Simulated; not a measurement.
# TiCuS2 (NaFeO2 type): one cell, many starting occupations (series 2), part 2 of 4

DFT+U has many self-consistent solutions. How far apart do the states of TiCuS2 (NaFeO2 type) lie when only the starting occupations change? Cell and atoms stay fixed. This structure was made by substitution into a known type, so it needn't be the compound's stable form.

DFT PBE+U (U_eff = 8 eV on Ti d), plane waves, PAW. The steps go on from the part before.

## Step 3: Random orbitals: single harmonics, second filling

Input file input.yaml:

```yaml
crystal:
  lattice:
    - [1.81031522, 1.04518598, 6.57213507]
    - [-1.81031522, 1.04518598, 6.57213507]
    - [0.0, -2.09037196, 6.57213507]
  atoms:
    - { symbol: Cu, position: [0.5, 0.5, 0.5] }
    - { symbol: Ti, position: [0.0, 0.0, 0.0], spin: 1.0 }
    - { symbol: S, position: [0.2667, 0.2667, 0.2667] }
    - { symbol: S, position: [0.7333, 0.7333, 0.7333] }
basis:
  ecutwfc: 420
  ecutrho_ratio: 4
kpoints:
  mp_grid: { grid: [6, 6, 6] }
hamiltonian:
  xc: pbe
  hubbard:
    sites:
      - { site: 1, l: d, u_eff: 8.0, starting_ns: [{ spin: up, occupation_matrix: s1up }, { spin: down, occupation_matrix: s1down }] }
    occupation_matrices:
      s1up:
        matrix:
          - [0.02, 0.0, 0.0, 0.0, 0.0]
          - [0.0, 0.02, 0.0, 0.0, 0.0]
          - [0.0, 0.0, 0.97, 0.0, 0.0]
          - [0.0, 0.0, 0.0, 0.02, 0.0]
          - [0.0, 0.0, 0.0, 0.0, 0.02]
      s1down:
        matrix:
          - [0.02, 0.0, 0.0, 0.0, 0.0]
          - [0.0, 0.02, 0.0, 0.0, 0.0]
          - [0.0, 0.0, 0.02, 0.0, 0.0]
          - [0.0, 0.0, 0.0, 0.02, 0.0]
          - [0.0, 0.0, 0.0, 0.0, 0.02]
    ns_hold: until_converged
scf:
  occupations: { method: gaussian, width: 0.05 }
  lower_state_search: "off"
  max_iter: 150
output:
  forces: true
  stress: true
  eigenvalues: true
  populations: true
  hubbard: { sites: [{ site: 1, l: d }] }
magnetization:
  spin_polarized: true
```

The typed matrices put 0.97 on the chosen orbitals and 0.02 on the others, and are held until the SCF converges, then released.

Run with:

```
> dft run input.yaml --threads 2 --pin off --max-ram 3072MiB --backend cpu --events-out ev --progress --plain --runs-dir out
```

Output:

```text
Warning: crystal.symmetry: narrowed to the stabiliser of the occupation matrices — unitary ops 12 → 4; lowered by the specified shell (site 1, l: d); largest admitted image defect 4.4e-16, smallest excluded 7.1e-1 — at a splitting's scale: the group the occupation matrices' own texture admits
Warning: RAYON_NUM_THREADS=2 ignored (pool sized by the plan → 2); use --threads N
basis.fft_grid_basis auto: the FFT boxes are laid along the combinations [[1, 0, -1], [0, 1, -1], [0, 0, 1]] of the cell's own vectors, 3.621, 3.621 and 6.897 Å long. The dense box has 25×25×48 points. Along the cell's own vectors, as sized, it would have 48×48×48, 3.69 times as many. Of the 12 symmetry operations that the crystal satisfies within crystal.symmetry.tolerance (time reversal apart; of a slab, those that keep its plane) the dense box along the cell's own vectors carries 12, and the one as laid loses 8 of those. basis.fft_grid_basis: typed keeps the cell's own vectors: state it where this run's energies or levels are differenced outside the engine with another run's, or held beside a run that keeps those vectors.
Cu: projections on atomic orbitals take those of the free atom [Ne] 3s2 3p6 3d10 4s1, of charge +0.00 (hamiltonian.pseudopotentials.projection_atoms); the dataset's partial waves leave at most 2.0e-6 of an orbital's norm unspanned inside its sphere
Ti: projections on atomic orbitals take those of the free atom [Ne] 3s2 3p6 3d2 4s2, of charge +0.00 (hamiltonian.pseudopotentials.projection_atoms); the dataset's partial waves leave at most 4.1e-7 of an orbital's norm unspanned inside its sphere
S: projections on atomic orbitals take those of the free atom [Ne] 3s2 3p4, of charge +0.00 (hamiltonian.pseudopotentials.projection_atoms); the dataset's partial waves leave at most 1.6e-7 of an orbital's norm unspanned inside its sphere
Engine: dft, aarch64-unknown-linux-gnu
Pseudopotentials: kind: paw
Pseudopotential: Cu, paw, valence charge 19, recommended cutoff 420 eV (normal), Cu.paw
Pseudopotential: Ti, paw, valence charge 12, recommended cutoff 420 eV (normal), Ti.paw
Pseudopotential: S, paw, valence charge 6, recommended cutoff 420 eV (normal), S.paw
Functional definition: PBE
  parameter kappa = 0.804
  parameter beta = 0.06672455060314922
  exchange = pbe_x(kappa = kappa, mu = beta*pi^2/3)
  correlation = pbe_c(beta = beta)
Crystal: 4 atoms, lattice volume = 74.611 Å³
Basis set: ecut = 420 eV, 1449 PW (Γ), FFT grids on a1−a3, a2−a3, a3, exchange–correlation on 50×50×96 points (8 copies of the dense FFT grid, shifted against one another)
Bands: 27, of which v1, the nominal top of the filled ones, is band 22 counted from 1 (21 counted from 0)
Symmetry: 4 space group operations
k-points: 68 of 216
Non-local potential: Cu, projectors of the file, l = 0: 3, l = 1: 2, l = 2: 3, l = 3: 1
Non-local potential: Ti, projectors of the file, l = 0: 3, l = 1: 2, l = 2: 3, l = 3: 1
Non-local potential: S, projectors of the file, l = 0: 2, l = 1: 2, l = 2: 2
PAW form: soft (Blöchl's): semilocal exchange-correlation on the pseudo side does not see the compensation charge
PAW one-centre angular grid: Cu, 590 points (default); XC on 64 Gauss nodes
PAW one-centre angular grid: Ti, 590 points (default); XC on 64 Gauss nodes
PAW one-centre angular grid: S, 110 points (default); XC on 64 Gauss nodes
Initial density: superposition of atomic densities (chi_scale 0.1, normalization cell, long waves kept (reshape's long-wave potential 0.09 eV rms))
Starting moments: Σ|m| = 1 μB on 1 of 4 sites
Initial wavefunctions: pseudopotential atomic-orbital guess
Functional: x = pbe(κ = 0.804, μ = 0.2195149727645171), c = pbe(β = 0.06672455060314922)
SCF iter   1: F=—  HF=-10925.796035 eV  |F-HF|=—  |Δ(HF+E_count)|=         —  Δρ=5.01e-2 (↑5.01e-2 ↓3.36e-2)  dr2=7.87e0  dr2_m=2.13e-1  M=1.000 μB ∫|m|=1.127 μB  β_m=1.00  ethr=3.10e-3  ⟨swp⟩=5.3  Hψ=14810  notcnv=0
preconditioner: auto → Resta (q_TF=auto, 2.489 Å⁻¹)  ε∞=12.6  [insulator: Δε(μ)=0.347 eV  Ē_g=6.560 eV  σ=0.050 eV  W_gap=1.00  n_scr=22 (ndim 8)  ℏωp=22.3 eV  f_vac=0.000  D(μ)=0.00/eV (n_scr^D=0)  ε∞_Penn≈12.6]
spin=Collinear: Resta preconditioning applied to the charge; magnetization (m = ρ↑ − ρ↓) channel mixes plain (no charge-response kernel on spin).
SCF iter   2: F=—  HF=-10925.272136 eV  |F-HF|=—  |Δ(HF+E_count)|=   5.24e-1  Δρ=2.80e-2 (↑2.80e-2 ↓2.20e-2)  dr2=2.04e0  dr2_m=1.47e-2  M=1.000 μB ∫|m|=1.066 μB  β_m=1.00  ethr=3.10e-3  ⟨swp⟩=2.1  Hψ=6936  notcnv=0  defer=185
SCF iter   3: F=—  HF=-10924.955540 eV  |F-HF|=—  |Δ(HF+E_count)|=   3.17e-1  Δρ=1.51e-2 (↑1.51e-2 ↓1.37e-2)  dr2=1.22e0  dr2_m=1.78e-3  M=1.000 μB ∫|m|=1.080 μB  β_m=1.00  ethr=3.10e-3  ⟨swp⟩=2.0  Hψ=6028  notcnv=0  defer=184
SCF iter   4: F=—  HF=-10924.754702 eV  |F-HF|=—  |Δ(HF+E_count)|=   2.01e-1  Δρ=4.14e-3 (↑4.14e-3 ↓4.10e-3)  dr2=5.42e-2  dr2_m=1.13e-4  M=1.000 μB ∫|m|=1.084 μB  β_m=1.00  ethr=2.85e-3  ⟨swp⟩=2.0  Hψ=5549  notcnv=0  defer=184
SCF iter   5: F=—  HF=-10924.768779 eV  |F-HF|=—  |Δ(HF+E_count)|=   1.41e-2  Δρ=4.84e-3 (↑4.84e-3 ↓4.62e-3)  dr2=3.98e-2  dr2_m=5.42e-5  M=1.000 μB ∫|m|=1.081 μB  β_m=0.30  ethr=1.26e-4  ⟨swp⟩=3.0  Hψ=7959  notcnv=0  defer=174
SCF iter   6: F=—  HF=-10924.773176 eV  |F-HF|=—  |Δ(HF+E_count)|=   4.40e-3  Δρ=2.27e-3 (↑2.27e-3 ↓2.04e-3)  dr2=1.20e-2  dr2_m=4.89e-5  M=1.000 μB ∫|m|=1.080 μB  β_m=0.30  ethr=9.27e-5  ⟨swp⟩=2.0  Hψ=4785  notcnv=0  defer=174
SCF iter   7: F=—  HF=-10924.774972 eV  |F-HF|=—  |Δ(HF+E_count)|=   1.80e-3  Δρ=7.03e-4 (↑6.44e-4 ↓7.03e-4)  dr2=1.10e-3  dr2_m=1.32e-5  M=1.000 μB ∫|m|=1.080 μB  β_m=1.00  ethr=2.79e-5  ⟨swp⟩=2.2  Hψ=5820  notcnv=0  defer=174
SCF iter   8: F=—  HF=-10924.776664 eV  |F-HF|=—  |Δ(HF+E_count)|=   1.69e-3  Δρ=5.65e-4 (↑5.65e-4 ↓5.58e-4)  dr2=7.11e-4  dr2_m=9.73e-7  M=1.000 μB ∫|m|=1.080 μB  β_m=1.00  ethr=2.55e-6  ⟨swp⟩=2.1  Hψ=4797  notcnv=0  defer=174
SCF iter   9: F=—  HF=-10924.777687 eV  |F-HF|=—  |Δ(HF+E_count)|=   1.02e-3  Δρ=2.67e-4 (↑2.53e-4 ↓2.67e-4)  dr2=1.42e-4  dr2_m=6.26e-7  M=1.000 μB ∫|m|=1.079 μB  β_m=0.30  ethr=1.65e-6  ⟨swp⟩=2.0  Hψ=5143  notcnv=0  defer=174
SCF iter  10: F=—  HF=-10924.778124 eV  |F-HF|=—  |Δ(HF+E_count)|=   4.38e-4  Δρ=1.67e-4 (↑1.56e-4 ↓1.67e-4)  dr2=5.52e-5  dr2_m=8.65e-7  M=1.000 μB ∫|m|=1.079 μB  β_m=0.30  ethr=3.31e-7  ⟨swp⟩=1.6  Hψ=4524  notcnv=0  defer=174
[... 1 line left out ...]
spin-set hold released at iteration 10 (settled: charge residual and site-moment steps within their bounds): the magnetisation degrees of freedom join the quasi-Newton model from the next iteration; the mixer history was flushed
[... 46 lines left out ...]
SCF iter  56: F=—  HF=-10926.179634 eV  |F-HF|=—  |Δ(HF+E_count)|=   1.46e-4  Δρ=2.76e-4 (↑2.76e-4 ↓1.27e-5)  dr2=2.08e-5  dr2_m=1.30e-5  M=1.000 μB ∫|m|=1.256 μB  β_m=0.90  ethr=7.46e-11  ⟨swp⟩=4.5  Hψ=10314  notcnv=0  defer=166
SCF iter  57: F=—  HF=-10926.180236 eV  |F-HF|=—  |Δ(HF+E_count)|=   6.01e-4  Δρ=1.15e-4 (↑1.15e-4 ↓9.99e-6)  dr2=3.81e-6  dr2_m=2.28e-6  M=1.000 μB ∫|m|=1.259 μB  ethr=7.46e-11  ⟨swp⟩=7.0  Hψ=22046  notcnv=0
Mixer restart at iter 57: flushing history
iteration 57: the SCF's residuals had fallen too slowly under its mixing. It goes on by minimising its free energy, and can end on another state than longer mixing would; under `scf.algorithm: density_mixing` no SCF does so, but by `scf.convergence.dm_fallback`
SCF iter  58: F=—  HF=-10926.180350 eV  |F-HF|=—  |Δ(HF+E_count)|=   1.14e-4  Δρ=5.41e-5 (↑4.71e-5 ↓5.41e-5)  dr2=3.47e-6  dr2_m=8.67e-7  M=1.000 μB ∫|m|=1.261 μB  ethr=7.46e-11  ⟨swp⟩=3.9  Hψ=27075  notcnv=0
SCF iter  59: F=—  HF=-10926.180738 eV  |F-HF|=—  |Δ(HF+E_count)|=   3.88e-4  Δρ=1.15e-4 (↑1.15e-4 ↓8.28e-5)  dr2=2.27e-5  dr2_m=1.03e-6  M=1.000 μB ∫|m|=1.269 μB  ethr=7.46e-11  ⟨swp⟩=5.3  Hψ=19592  notcnv=0
SCF iter  60: F=—  HF=-10926.180733 eV  |F-HF|=—  |Δ(HF+E_count)|=   5.13e-6  Δρ=1.55e-5 (↑1.55e-5 ↓1.34e-5)  dr2=4.48e-7  dr2_m=2.67e-8  M=1.000 μB ∫|m|=1.268 μB  ethr=7.46e-11  ⟨swp⟩=3.1  Hψ=15921  notcnv=0
SCF iter  61: F=—  HF=-10926.180736 eV  |F-HF|=—  |Δ(HF+E_count)|=   3.11e-6  Δρ=1.11e-5 (↑7.82e-6 ↓1.11e-5)  dr2=1.16e-7  dr2_m=2.46e-8  M=1.000 μB ∫|m|=1.268 μB  ethr=7.46e-11  ⟨swp⟩=2.7  Hψ=14725  notcnv=0
SCF iter  62: F=—  HF=-10926.180745 eV  |F-HF|=—  |Δ(HF+E_count)|=   9.10e-6  Δρ=1.42e-5 (↑1.42e-5 ↓1.03e-5)  dr2=2.06e-7  dr2_m=2.01e-8  M=1.000 μB ∫|m|=1.268 μB  ethr=7.46e-11  ⟨swp⟩=3.5  Hψ=15911  notcnv=0
SCF iter  63: F=-10926.180748 eV  HF=-10926.180748 eV  |F-HF|=2.03e-8  |Δ(HF+E_count)|=   2.41e-6  Δρ=3.16e-6 (↑3.16e-6 ↓2.82e-6)  dr2=2.49e-8  dr2_m=7.97e-10  M=1.000 μB ∫|m|=1.269 μB  ethr=7.46e-11  ⟨swp⟩=4.1  Hψ=17149  notcnv=0
SCF iter  64: F=-10926.180748 eV  HF=-10926.180748 eV  |F-HF|=2.03e-8  |Δ(HF+E_count)|=  1.82e-12  Δρ=3.16e-6 (↑3.16e-6 ↓2.82e-6)  dr2=2.49e-8  dr2_m=7.97e-10  M=1.000 μB ∫|m|=1.269 μB  ethr=5.79e-11  ⟨swp⟩=2.5  Hψ=15406  notcnv=0
WARN: hamiltonian.hubbard: on 1 of 2 specified blocks the occupation matrix of this SCF's result fails the test of the specified filling. At site 1 ↑ (sites count from 0 in the list of atoms of the cell that this SCF solves) the least filled combination of the orbitals specified full has occupation 0.526, and the fullest combination of the orbitals specified empty has occupation 0.808; the filling counts as kept where the first is at least 0.75 and exceeds the second by more than 0.25. The state of this SCF's result may not hold the specified filling, though these bounds can also misjudge a state that does. This warning does not say which state is lower in energy, or whether the specified filling is a self-consistent state at all; see hamiltonian.hubbard.sites[].starting_ns, Limitations, and scf.initial_density.shell_occupations in the input reference
SCF 1 converged in 64 iterations: F = -10926.180748 eV  dr2 = 2.49e-8
SCF converged after 64 iterations
Stability not told: the SCF's own minimisation came to no verdict on its close; the lowest value that the minimisation read is 3.9e-3 (residual 3.3e-4): no lower mode is shown, and none is ruled out
Magnetization: 1.0000 μB (22.0000 up, 21.0000 down)
Absolute magnetization: 1.2686 μB (∫|ρ↑−ρ↓|, with the PAW one-centre terms)
Spin contamination: 0.0256 ħ² per cell (⟨S²⟩ above its minimum at these occupations)
Per-site moments (μB) at R_I (Å): [(-0.00988980190149385, 1.185506146200361), (0.9196142411445369, 1.0184361873816705), (-0.045495213659937195, 1.018436187381671), (-0.04549521365993718, 1.0184361873816705)]
Free energy (F): -10926.180748 eV
Harris-Foulkes:  -10926.180748 eV  (|F-HF|=2.03e-8)
Internal energy: -10926.180748 eV  (E = F + TS)
E sigma→0 (E₀):  -10926.180748 eV
Fermi energy:    9.327728 eV
--- Per-component energies (eV) ---
  E_band       = -676.566357
  E_kinetic    = 786.742015
  E_local      = -6741.214996  (includes V_loc(G=0)·N_el)
  E_nonlocal   = 477.257145
  E_hartree    = 2939.660306
  E_xc         = -378.583785
  E_vxc        = -408.613336  (∫ρ·V_xc dr)
  E_hubbard    = 4.051930  (on-site DFT+U / exact-exchange correction)
  E_vhub       = -1.112723  (the Hubbard potential's part of the band-sum identity)
  E_paw        = -3930.891640  (= ΣΔE_a)
  E_vpaw       = -668.948383  (= ΣTr[D̂ρ^β])
  E_aug_tail   = 0.000412  (compensation charges beyond the density's cutoff)
  E_ewald      = -4083.202133
  E_smearing   = -0.000000  (= −TS)
  E_closure    = -0.000000  (closes the sum)
  Σ components = -10926.180748   (vs F -10926.180748, Δ=0.00e0)
--- Specified on-site occupations, and those of the state reported ---
  electrons in the specified blocks: 1.1500 specified, 2.3041 found
  site 1 (l=d) ↑: largest change of an orbital's occupation 0.8526; electrons 1.0500 specified, 1.7118 found; spectral distance 0.4176
  site 1 (l=d) ↓: largest change of an orbital's occupation 0.2197; electrons 0.1000 specified, 0.5924 found; spectral distance 0.2971
--- Forces (eV/Å), atoms counted from 1 ---
  atom   1  Cu    -0.00000000    -0.00000000     0.00000000
  atom   2  Ti    -0.00000000    -0.00000000     0.00000000
  atom   3  S     -0.00000000    -0.22670117    -2.33801876
  atom   4  S      0.00000000     0.22670117     2.33801876
  max |Σ_I F_I| component: 1.03e-29 eV/Å
--- Stress (GPa, compression-positive) ---
        7.915191      -0.000000      -0.000000
       -0.000000       5.602314       0.851004
       -0.000000       0.850991       0.875010
  P = ⅓ Tr σ = 4.7975 GPa (47.975 kbar)
--- Band table (eV; the first three rows and the last of 136) ---
  k-point 0 ↑: bands = ["-101.8047", "-59.2485", "-59.2349", "-59.2331", "-50.0692", "-26.5074", "-26.1626", "-26.1352", "-4.9516", "-3.4713", "2.6345", "4.1270", "6.0014", "6.0701", "7.3260", "7.6832", "7.8343", "7.8433", "7.9011", "7.9692", "7.9813", "8.0491", "10.2272", "11.4912", "11.7135", "12.3135", "13.1793"]
  k-point 1 ↑: bands = ["-101.8048", "-59.2486", "-59.2350", "-59.2331", "-50.0687", "-26.5124", "-26.1663", "-26.1436", "-4.6835", "-3.4041", "2.5691", "4.1730", "5.5320", "6.0781", "6.6310", "7.1952", "7.4264", "7.7685", "7.8985", "7.9288", "8.1796", "8.4876", "10.1693", "11.5302", "11.9132", "12.6464", "12.8085"]
  k-point 2 ↑: bands = ["-101.8049", "-59.2488", "-59.2351", "-59.2332", "-50.0663", "-26.5244", "-26.1741", "-26.1591", "-4.0263", "-3.2996", "2.1465", "4.4587", "4.7662", "5.5938", "6.1251", "6.7547", "6.7613", "7.7150", "8.0257", "8.0338", "8.2223", "8.4214", "10.2626", "12.3020", "12.3199", "12.6585", "12.9886"]
  k-point 67 ↓: bands = ["-101.8190", "-59.2686", "-59.2498", "-59.2389", "-49.1165", "-26.0708", "-24.9868", "-24.8843", "-4.8418", "-3.7073", "4.6482", "5.0804", "6.1574", "6.3175", "7.2006", "7.2436", "7.7457", "7.8628", "7.8685", "8.5903", "8.6526", "12.0193", "12.2109", "12.2255", "12.7664", "13.4015", "13.6852"]
Occupation matrices written to <dir>
--- Löwdin populations: 4 sites ---
  site symbol       q [e]    m [muB]
     0     Cu     18.4481    -0.0019
     1     Ti     10.8653     1.1376
     2      S      6.7409    -0.0739
     3      S      6.7409    -0.0739
  spilling = 0.004762 (of n_electrons = 43.000000)
--- Occupation matrices: 1 shell (run DFT+U table (all-electron-ortho-atomic); ε = 1.68e-2) ---
  Ti1 d_3D: site group D3d (-3m)
  Ti1 d_3D up     Tr n = 1.7118  λ = 0.052 0.057 0.245 0.368 0.990  [2× z2 0.41 (T2g 1.00) Eg(0.59) | xz 0.64 (Eg 1.00) Eg(1.00) | yz 0.66 (Eg 1.00) Eg(1.00) | x2-y2 0.54 (T2g 1.00) Eg(0.82)]
  Ti1 d_3D dn     Tr n = 0.5924  λ = 0.040 0.047 0.051 0.215 0.240  [3× z2 0.33 (T2g 1.00) Eg(0.67) | xz 0.62 (Eg 1.00) Eg(1.00) | yz 0.63 (Eg 1.00) Eg(1.00)]
  specified occupation → Ti1 d_3D up: matrix, ‖Δ‖_F = 1.0276, Tr Δ = -0.6618, displaced = 0.8526, d_λ = 0.4176; orbital distance = 1.1963
  specified occupation → Ti1 d_3D dn: matrix, ‖Δ‖_F = 0.2971, Tr Δ = -0.4924, displaced = 0.2462, d_λ = 0.2971; orbital distance = 0.0000
  Tr n, λ and their labels are of the run-group-symmetrised matrices; stabiliser: 4 of 24 elements of G0×{1,Θ} (closed), max defect 8.9e-16 at τ = 3.6e-3
```

Wall time 4.1 min (2 threads of Arm Neoverse N1, shared host); peak memory 0.95 GiB.

Result: a gap on the mesh of 1.19 eV, pressure 4.8 GPa, moments in spheres Ti 0.92 μB, largest force component 2.34 eV/Å, 4 symmetry operations imposed. The program reports that the typed filling wasn't kept.

The shells' filling, with natural orbitals sorted by occupation:

```csv
shell,channel,electrons,over 0.8,0.2 to 0.8,under 0.2
Ti 3d (atom 2),up,1.71,1,2,2
Ti 3d (atom 2),down,0.59,0,2,3
```

[end of part 2 of 4]
